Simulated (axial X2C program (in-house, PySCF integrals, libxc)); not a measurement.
**A two-component session on TlIn: properties at the nuclei**

Wanted for TlIn: properties at the nuclei, at the two-component level.

The runs use an in-house X2C program for linear molecules on PySCF integrals; two-component X2C with atomic mean-field terms, Tl dyall-cv3z, In dyall-cv3z.

All values are calculated.

### 1 The job

task.json

```json
{
 "zs": [
  81,
  49
 ],
 "q": 0,
 "bas": [
  "dyall-cv3z",
  "dyall-cv3z"
 ],
 "r0": 2.86,
 "levels": [
  "PBE0",
  "HF",
  "PBE",
  "PBE50",
  "B3LYP"
 ],
 "nst": 2
}
```

Keys: zs atomic numbers; q charge; bas basis sets; r0 starting distance in Å; levels methods (HF also brings MP2); nst determinants followed.

Command:

```bash
$ python soeom.py task.json out
```

The runs that follow: Expectation values, lowest determinant; Expectation values, a higher determinant.

**Question.** What will these runs give? Wanted: lowest state; qzz Tl; qzz In; μ; higher state; Eeff magnitude; Ws magnitude Tl; A∥/gI Tl; qzz Tl.

The runs gave:

```
                                  quantity                          value
                              lowest state           Ω = 0 (closed shell)
                       qzz Tl (a.u.), PBE0                          -4.52
                       qzz In (a.u.), PBE0                          -2.21
                               μ (D), PBE0                           1.10
                              higher state  Ω = 1 (unpaired: 2 × ω = 1/2)
Eeff magnitude (GV/cm), PBE0, higher state                             33
 Ws magnitude Tl (kHz), PBE0, higher state                             43
        A∥/gI Tl (MHz), PBE0, higher state                           2330
         qzz Tl (a.u.), PBE0, higher state                          -5.40
```

In words: The expectation values come from single determinants. Eeff is the effective electric field on the electron dipole moment in this Ω state and Ws the scalar–pseudoscalar constant (defined with the proton number Z and per Ω); A∥ is the parallel hyperfine constant, which follows by multiplying with the nuclear g factor gI = μI/(I μN); qzz is the electric field gradient, eQq0 = 234.96 MHz × Q/barn × qzz; μ is positive if In is the positive end. The operators were transformed with the bare-nucleus X2C matrices. A second determinant lies within 0.1 eV, so which state is lowest is not settled.

Of two timed runs behind this (inputs of 2 atoms), the shorter took 12 s of wall time and the longer 20 s, on one thread of Arm Neoverse N1. The hosts were shared with other jobs, which can slow a run.
